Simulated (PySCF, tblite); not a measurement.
# C₄H₁₂GaNO₂: geometry, infrared bands and NMR shifts

What infrared bands and NMR shifts should C₄H₁₂GaNO₂ (`C[C@@H](OC=O)[N@@H+](C)[GaH3-]`) show?

Computed with tblite 0.8.0 and PySCF 2.14.0, with density-fitted response routines of our own, on a single molecule in the gas phase. Atoms count from 0, in the outputs and in this text.

## 1. The molecule as given

20 atoms, charge 0, multiplicity 1; geometry from: force field or distance geometry start.

Bonds of the start (Å): C0–C1 1.53, C1–O2 1.42, O2–C3 1.41, C3–O4 1.27, C1–N5 1.48, N5–C6 1.47, N5–Ga7 1.94, C0–H8 1.11, C0–H9 1.10, C0–H10 1.11, C1–H11 1.13, C3–H12 1.07, N5–H13 1.05, C6–H14 1.11, C6–H15 1.10, C6–H16 1.12, Ga7–H17 1.61, Ga7–H18 1.61, Ga7–H19 1.61.

## 2. Geometry optimisation with GFN2-xTB

The job: settings as JSON, then the geometry in Å.

```
{"job": {"kind": "relax", "xc": "GFN2-xTB", "basis": "xTB"}, "charge": 0, "multiplicity": 1}
C     -0.902300     1.654000     0.231300
C     -0.591800     0.159900     0.291800
O     -1.102600    -0.519000    -0.845900
C     -2.471800    -0.778500    -1.044400
O     -3.324500    -0.488700    -0.150100
N      0.866900    -0.081300     0.409600
C      1.143900    -1.485600     0.732400
Ga     1.880300     0.412300    -1.174300
H     -2.002300     1.810600     0.304000
H     -0.564700     2.093200    -0.721100
H     -0.434600     2.194000     1.074900
H     -1.090700    -0.244800     1.217600
H     -2.799300    -1.266900    -1.937900
H      1.250000     0.492300     1.201700
H      2.230400    -1.639000     0.888400
H      0.792700    -2.159200    -0.067200
H      0.636300    -1.775800     1.685400
H      3.349200    -0.236800    -1.104100
H      2.001600     2.013400    -1.256200
H      1.128200    -0.143500    -2.485000
```

Started as:

```console
$ OMP_NUM_THREADS=1 python probes_run.py task.json out
```

The driver reads the jobs from task.json and runs them one after another.

Standard output:

```text
step      E/eV     max force
  0    -732.11323    5.903
  1    -732.38040    6.599
  2    -732.65159    1.345
  3    -732.73872    0.972
  4    -732.87372    0.539
  5    -732.89887    0.523
  6    -732.92888    0.395
  7    -732.94062    0.392
  8    -732.95621    0.311
  9    -732.96373    0.233
 10    -732.96930    0.183
 11    -732.97333    0.210
 12    -732.97837    0.211
 13    -732.98438    0.268
 14    -732.98995    0.213
 15    -732.99344    0.097
 16    -732.99578    0.111
 17    -732.99815    0.128
 18    -733.00097    0.158
 19    -733.00371    0.123
 20    -733.00580    0.105
 21    -733.00733    0.097
 22    -733.00866    0.082
 23    -733.00995    0.093
 24    -733.01117    0.094
 25    -733.01233    0.075
 26    -733.01346    0.067
 27    -733.01459    0.071
 28    -733.01571    0.085
 29    -733.01688    0.096
 30    -733.01826    0.092
 31    -733.01986    0.113
 32    -733.02154    0.118
 33    -733.02308    0.108
 34    -733.02444    0.106
 35    -733.02570    0.087
 36    -733.02694    0.082
 37    -733.02817    0.096
 38    -733.02940    0.084
 39    -733.03066    0.093
 40    -733.03196    0.085
 41    -733.03332    0.095
 42    -733.03480    0.087
 43    -733.03659    0.092
 44    -733.03908    0.141
 45    -733.04280    0.190
 46    -733.04801    0.268
 47    -733.05419    0.257
 48    -733.06110    0.444
 49    -733.05287    1.145
 50    -733.07511    0.376
 51    -733.08156    0.234
 52    -733.09111    0.250
 53    -733.10331    0.871
 54    -733.11330    0.245
 55    -733.11772    0.121
 56    -733.12261    0.278
 57    -733.12488    0.095
 58    -733.12734    0.147
 59    -733.12954    0.209
 60    -733.13245    0.167
 61    -733.13457    0.163
 62    -733.13653    0.099
 63    -733.13846    0.123
 64    -733.14022    0.155
 65    -733.14187    0.160
 66    -733.14354    0.169
 67    -733.14542    0.122
 68    -733.14746    0.092
 69    -733.14942    0.120
 70    -733.15141    0.128
 71    -733.15405    0.142
 72    -733.15783    0.142
 73    -733.16215    0.152
 74    -733.16576    0.130
 75    -733.16832    0.223
 76    -733.17003    0.149
 77    -733.17248    0.119
 78    -733.17517    0.139
 79    -733.17751    0.086
 80    -733.17896    0.094
 81    -733.18051    0.091
 82    -733.18185    0.086
 83    -733.18307    0.086
 84    -733.18418    0.077
 85    -733.18524    0.084
 86    -733.18636    0.104
 87    -733.18742    0.125
 88    -733.18878    0.166
 89    -733.19056    0.181
 90    -733.19292    0.170
 91    -733.19518    0.104
 92    -733.19670    0.084
 93    -733.19787    0.077
 94    -733.19919    0.083
 95    -733.20068    0.120
 96    -733.20233    0.104
 97    -733.20382    0.155
 98    -733.20490    0.107
 99    -733.20587    0.065
100    -733.20684    0.067
101    -733.20761    0.052
102    -733.20824    0.048
103    -733.20866    0.117
104    -733.20900    0.048
105    -733.20935    0.050
106    -733.20993    0.045
107    -733.21014    0.030
108    -733.21033    0.027
109    -733.21043    0.024
110    -733.21055    0.020
111    -733.21068    0.021
112    -733.21083    0.028
113    -733.21100    0.032
114    -733.21119    0.029
115    -733.21139    0.031
116    -733.21159    0.037
117    -733.21180    0.042
118    -733.21206    0.053
119    -733.21235    0.046
120    -733.21261    0.038
121    -733.21280    0.034
122    -733.21295    0.042
123    -733.21307    0.034
124    -733.21314    0.020
125    -733.21319    0.013
126    -733.21323    0.014
127    -733.21328    0.021
128    -733.21336    0.020
129    -733.21344    0.017
130    -733.21351    0.025
131    -733.21360    0.024
132    -733.21372    0.038
133    -733.21388    0.029
134    -733.21409    0.036
135    -733.21427    0.041
136    -733.21442    0.027
137    -733.21456    0.043
138    -733.21474    0.032
139    -733.21489    0.037
140    -733.21503    0.029
141    -733.21518    0.037
142    -733.21536    0.030
143    -733.21553    0.060
144    -733.21567    0.031
145    -733.21582    0.058
146    -733.21605    0.048
147    -733.21633    0.038
148    -733.21654    0.030
149    -733.21671    0.044
150    -733.21681    0.035
151    -733.21690    0.076
152    -733.21699    0.037
153    -733.21712    0.015
154    -733.21720    0.024
155    -733.21732    0.024
156    -733.21740    0.020
157    -733.21746    0.026
158    -733.21754    0.024
159    -733.21764    0.017
160    -733.21771    0.015
161    -733.21777    0.017
162    -733.21782    0.018
163    -733.21788    0.020
164    -733.21796    0.021
165    -733.21805    0.022
166    -733.21811    0.023
167    -733.21816    0.023
168    -733.21819    0.022
169    -733.21823    0.021
170    -733.21827    0.020
171    -733.21832    0.022
172    -733.21838    0.021
173    -733.21846    0.020
174    -733.21854    0.022
175    -733.21860    0.018
176    -733.21864    0.034
177    -733.21867    0.009
```

The steps of the relaxation: (not every step is listed)

```tsv
step	energy from step 0 (eV)	largest force (eV/Å)
0	0.0000	5.9033
1	-0.2672	6.5993
2	-0.5384	1.3451
3	-0.6255	0.9716
4	-0.7605	0.5387
5	-0.7856	0.5234
6	-0.8157	0.3951
7	-0.8274	0.3923
8	-0.8430	0.3115
24	-0.8979	0.0939
40	-0.9187	0.0852
56	-1.0094	0.2777
72	-1.0446	0.1422
88	-1.0755	0.1659
104	-1.0958	0.0484
120	-1.0994	0.0378
136	-1.1012	0.0269
152	-1.1038	0.0371
168	-1.1050	0.0220
172	-1.1051	0.0213
173	-1.1052	0.0204
174	-1.1053	0.0220
175	-1.1054	0.0185
176	-1.1054	0.0337
177	-1.1054	0.0094
```

Distances of close pairs at the start and the end, largest changes first:

```tsv
bond	before (Å)	after (Å)	change (Å)
N5–Ga7	1.944	2.137	+0.193
O2–C3	1.408	1.327	-0.080
Ga7–H19	1.610	1.533	-0.077
C3–O4	1.269	1.193	-0.076
Ga7–H18	1.608	1.535	-0.073
Ga7–H17	1.607	1.555	-0.052
C1–N5	1.483	1.449	-0.034
N5–H13	1.050	1.019	-0.031
```

The end geometry stands in the next job.

## 3. Infrared spectrum with GFN2-xTB

The job: settings as JSON, then the geometry in Å.

```
{"job": {"kind": "ir", "xc": "GFN2-xTB", "basis": "xTB"}, "charge": 0, "multiplicity": 1}
C     -0.878366     1.678202     0.603607
C     -0.584590     0.206865     0.364189
O     -0.892132    -0.146241    -0.986995
C     -2.142976    -0.474562    -1.286352
O     -3.053762    -0.500574    -0.515800
N      0.834239    -0.072259     0.461027
C      1.150786    -1.427535     0.901388
Ga     1.541116     0.106045    -1.547436
H     -1.927380     1.882483     0.402752
H     -0.262166     2.277168    -0.067512
H     -0.664817     1.941521     1.637142
H     -1.187332    -0.428684     1.036471
H     -2.200839    -0.725518    -2.355948
H      1.277169     0.595392     1.091098
H      2.228691    -1.576246     0.812515
H      0.660255    -2.138689     0.235194
H      0.833415    -1.611349     1.932350
H      3.026978     0.196807    -1.097159
H      1.006059     1.435574    -2.096430
H      1.230504    -1.207723    -2.273438
```

Standard output:

```text
mode    cm-1     km/mol
  1      42.5      3.91
  2      73.2      5.00
  3     105.3      3.34
  4     154.8      2.16
  5     178.5      2.39
  6     186.6     13.72
  7     208.2      9.76
  8     217.4      1.17
  9     228.7      0.88
 10     266.2     16.30
 11     344.2     23.28
 12     396.1     12.36
 13     463.3     25.37
 14     494.1     65.50
 15     524.6     49.12
 16     543.8     78.36
 17     679.8    419.31
 18     740.4     41.05
 19     762.9    374.94
 20     804.5    287.73
 21     875.3    116.92
 22     894.5     15.89
 23     934.8     32.59
 24     937.4      3.76
 25    1047.8     20.02
 26    1067.6     42.04
 27    1093.8      1.83
 28    1131.6    161.50
 29    1142.9    159.93
 30    1158.1    114.99
 31    1187.3      1.34
 32    1283.4     11.56
 33    1295.9      1.29
 34    1324.2     23.06
 35    1354.2     51.36
 36    1392.3     23.77
 37    1410.9      2.92
 38    1457.2      9.54
 39    1460.6      3.37
 40    1470.7     16.83
 41    1473.3      5.59
 42    1611.1     14.31
 43    1769.8    649.54
 44    1785.1    362.77
 45    1831.8    492.32
 46    2841.6     29.61
 47    2867.7     47.40
 48    2955.2     42.28
 49    2990.8      5.82
 50    3002.3     10.25
 51    3008.9      4.78
 52    3037.4     16.02
 53    3050.2      3.20
 54    3303.0      5.98
```

The strongest bands and the atoms that carry them (share of the mass-weighted mode):

```tsv
cm⁻¹	km/mol	atoms
680	419.3	H18 41 %, H19 37 %, H17 19 %
763	374.9	H18 40 %, H19 30 %, H17 25 %
804	287.7	H17 51 %, H19 30 %, H18 17 %
1132	161.5	C1 18 %, O2 15 %, N5 12 %, C3 10 %
1143	159.9	O2 17 %, H16 16 %, N5 11 %
1770	649.5	H17 44 %, H18 28 %, H19 22 %
1785	362.8	C3 55 %, O4 38 %
1832	492.3	H19 53 %, H18 45 %
```

## 4. NMR shieldings: PBE0/pcSseg-1

The job, as its differences from that of step 3:

```diff
@@ -1,2 +1,2 @@
-{"job": {"kind": "ir", "xc": "GFN2-xTB", "basis": "xTB"}, "charge": 0, "multiplicity": 1}
+{"job": {"kind": "nmr", "xc": "PBE0", "basis": "pcSseg-1"}, "charge": 0, "multiplicity": 1}
 C     -0.878366     1.678202     0.603607
```

Level: GIAO PBE0/pcSseg-1 NMR shielding, non-relativistic, gas phase.

Standard output:

```text
coarse grid: 73280 points
cycle   1  E = -2288.5714414590  dE =  5.610e-01  |g| = 1.252e+00  |ddm| = 3.883e+00
cycle   2  E = -2288.2510310373  dE =  3.204e-01  |g| = 1.824e+00  |ddm| = 1.648e+00
cycle   3  E = -2288.7424094791  dE = -4.914e-01  |g| = 4.058e-01  |ddm| = 1.219e+00
cycle   4  E = -2288.7701685718  dE = -2.776e-02  |g| = 1.125e-01  |ddm| = 2.878e-01
cycle   5  E = -2288.7719646201  dE = -1.796e-03  |g| = 3.318e-02  |ddm| = 7.329e-02
cycle   6  E = -2288.7721396746  dE = -1.751e-04  |g| = 8.428e-03  |ddm| = 2.091e-02
cycle   7  E = -2288.7721503072  dE = -1.063e-05  |g| = 1.741e-03  |ddm| = 7.293e-03
cycle   8  E = -2288.7721508372  dE = -5.300e-07  |g| = 5.198e-04  |ddm| = 1.572e-03
final grid: 156000 points
cycle   9  E = -2288.7721821589  dE = -1.032e-07  |g| = 7.755e-04  |ddm| = 3.117e-03
cycle  10  E = -2288.7721819036  dE =  2.553e-07  |g| = 1.428e-03  |ddm| = 1.312e-03
cycle  11  E = -2288.7721822716  dE = -3.680e-07  |g| = 1.892e-04  |ddm| = 8.811e-04
cycle  12  E = -2288.7721822789  dE = -7.271e-09  |g| = 1.285e-05  |ddm| = 1.236e-04
cycle  13  E = -2288.7721822789  dE = -2.547e-11  |g| = 8.067e-06  |ddm| = 1.743e-05
converged SCF energy = -2288.7721822789

GIAO shielding tensors (ppm)
atom      isotropic    diamagn.    paramagn.     s11        s22        s33       span
  0 C      165.406     249.600     -84.194    144.604    163.660    187.953     43.348
  1 C      101.793     246.953    -145.160     80.256    102.872    122.251     41.995
  2 O       81.145     406.917    -325.772    -65.078    122.683    185.829    250.907
  3 C       22.704     245.635    -222.931    -80.922     70.306     78.727    159.648
  4 O     -115.390     402.059    -517.449   -403.606   -245.689    303.125    706.731
  5 N      195.677     325.127    -129.450    156.201    194.121    236.707     80.505
  6 C      149.121     246.684     -97.563    123.034    137.926    186.403     63.370
  7 Ga    1495.215    2637.854   -1142.639   1393.976   1505.085   1586.584    192.608
  8 H       29.789      30.218      -0.429     24.724     28.422     36.221     11.497
  9 H       29.479      30.986      -1.507     24.427     30.240     33.770      9.343
 10 H       30.783      30.837      -0.054     26.479     28.076     37.793     11.314
 11 H       26.258      34.090      -7.833     23.717     25.952     29.103      5.386
 12 H       23.591      27.190      -3.599     18.822     24.392     27.558      8.736
 13 H       29.807      35.466      -5.659     22.925     28.157     38.340     15.415
 14 H       28.429      29.150      -0.721     22.969     27.361     34.959     11.990
 15 H       28.894      30.683      -1.789     24.993     27.502     34.189      9.197
 16 H       29.135      29.833      -0.698     24.022     26.548     36.836     12.813
 17 H       27.691      30.265      -2.575     20.617     24.172     38.284     17.667
 18 H       27.347      30.543      -3.196     20.119     25.008     36.916     16.797
 19 H       27.589      30.703      -3.114     21.028     24.284     37.454     16.427
```

Run time: 68 s. Hardware: 1 thread of Arm Neoverse V1, shared host; peak memory 0.99 GiB.

The references, computed at this level on geometries of the same kind, shield at (ppm): 1H TMS 31.72, 13C TMS 186.9, 15N NH3 267.7, 17O H2O 336.1. Their shielding less the atom's gives the shift. The references are single molecules in the gas phase, so shifts against H2O, NH3, PH3, H3PO4 or CFCl3 are not on the usual liquid scales and can be off by tens of ppm. Atoms listed in one row are averaged.

```tsv
atoms	environment	σ (ppm)	δ (ppm)
C3	ester carbonyl carbon	22.7	164.2
C1	sp3 CH bonded to N and O	101.8	85.1
C6	methyl carbon bonded to N	149.1	37.8
C0	methyl carbon	165.4	21.5
H12	hydrogen on an ester carbonyl carbon	23.59	8.13
H11	hydrogen on an sp3 CH bonded to N and O	26.26	5.46
H17, H18, H19	hydrogen on a Ga bonded to N	27.54	4.17
H14, H15, H16	hydrogen on a methyl carbon bonded to N	28.82	2.90
H13	hydrogen on a donor nitrogen of a Lewis adduct	29.81	1.91
H8, H9, H10	hydrogen on a methyl carbon	30.02	1.70
O4	ester carbonyl oxygen	-115.4	451.5
O2	ester alkoxy oxygen	81.1	254.9
N5	donor nitrogen of a Lewis adduct	195.7	72.1
Ga7	Ga bonded to N, 3 H	1495	–
```

Charges from the same density, by scheme (e):

```tsv
atoms	Mulliken	IAO	Hirshfeld	ESP fit
C0	-0.21	-0.44	-0.12	-0.68
C1	0.16	0.18	0.10	0.52
O2	-0.47	-0.30	-0.05	-0.34
C3	0.46	0.41	0.19	0.57
O4	-0.40	-0.44	-0.24	-0.52
N5	-0.62	-0.30	-0.07	-0.47
C6	-0.11	-0.31	-0.05	-0.21
Ga7	0.31	0.20	0.19	0.53
```

Mayer bond orders: C0–C1 1.05, C1–O2 0.80, O2–C3 1.09, C3–O4 1.96, C1–N5 0.91, N5–C6 0.93, N5–Ga7 0.26.

Orbitals, density, ELF and potential are computed afterwards from the orbital file.

Frontier orbitals at PBE0/pcSseg-1, with the share of their density that lies nearest to each atom:

```tsv
orbital	energy (eV)	lies on
HOMO	-6.94	H17 56 %; H19 15 %; H18 11 %
LUMO	-0.34	C3 44 %; O4 28 %; H12 12 %
```

ELF in a plane through or near 5 of the atoms.

Ten even steps from '0' (0.00) to '9' (1.00):
```
0000000000000000000000000000
0000000000000000000000000000
0000000000000000000000000000
0000000000000005773000000000
0000000000000059999500000000
0000000001541049999400000000
0000000016998017996578500000
0000000015999216517999930000
0000000002787438858999930000
0000000002888535532475200000
0000122211355113420000000000
0000355421110058873100000000
0000122321211048862100000000
0000000378665113200110000000
0000001699999300002430000000
0000001799999500004530000000
0000000389998200000000000000
0000000011211000000000000000
0000000000000000000000000000
0000000000000000000000000000
```
The map spans 10.7 Å across and 10.1 Å up, centred on the molecule. Atoms in the plane (x, y in Å): C0 (1.4, 1.3), H8 (2.4, 1.1), H10 (1.2, 2.3), H13 (-1.1, 1.4), H19 (-1.4, -2.3).

On the surface of density 0.002 e/bohr³ the electrostatic potential runs from -1.36 to 2.41 V.

## 5. Outcome

| quantity | value |
| --- | --- |
| strongest single infrared mode (GFN2-xTB) | 1770 cm⁻¹, 650 km/mol |
| zero-point energy (GFN2-xTB) | 95.6 kcal/mol |
| 13C shifts against TMS (PBE0/pcSseg-1) | 164.2, 85.1, 37.8, 21.5 ppm |
| 1H shifts against TMS (PBE0/pcSseg-1, means over atoms taken as alike) | 8.13, 5.46, 4.17, 2.90, 1.91, 1.70 ppm |
| 17O shifts against H2O (PBE0/pcSseg-1) | 451.5, 254.9 ppm |
| 15N shifts against NH3 (PBE0/pcSseg-1) | 72.1 ppm |
| shieldings of Ga (PBE0/pcSseg-1) | Ga7 1495.2 ppm |
| surface potential, least and greatest | -1.36 V and 2.41 V |

In words: Over 177 steps the energy fell by 1.105 eV; of the close pairs, N5–Ga7 changed most, 1.944 to 2.137 Å. No mode is imaginary among the 54: a minimum at this level. The strongest single mode, at 1770 cm⁻¹, is spread over several atoms, H17, H18, H19 among them. GFN2-xTB is a fitted tight-binding method: band positions and strengths are rough. Its intensities can rank the bands wrongly. C3 (ester carbonyl carbon) lies farthest downfield among carbon, at 164.2 ppm; it is a carbonyl in resonance with an O or N lone pair, the region of acids, esters and amides. At PBE0/pcSseg-1: The widest tensor belongs to O4: span 707 ppm, with a paramagnetic part of -517 ppm. By nearest atom (PBE0/pcSseg-1), the HOMO sits on H17 56 %; H19 15 % and the LUMO on C3 44 %; O4 28 %. Spin-orbit coupling is left out, which matters for shieldings and couplings at and beside the heavy atoms.
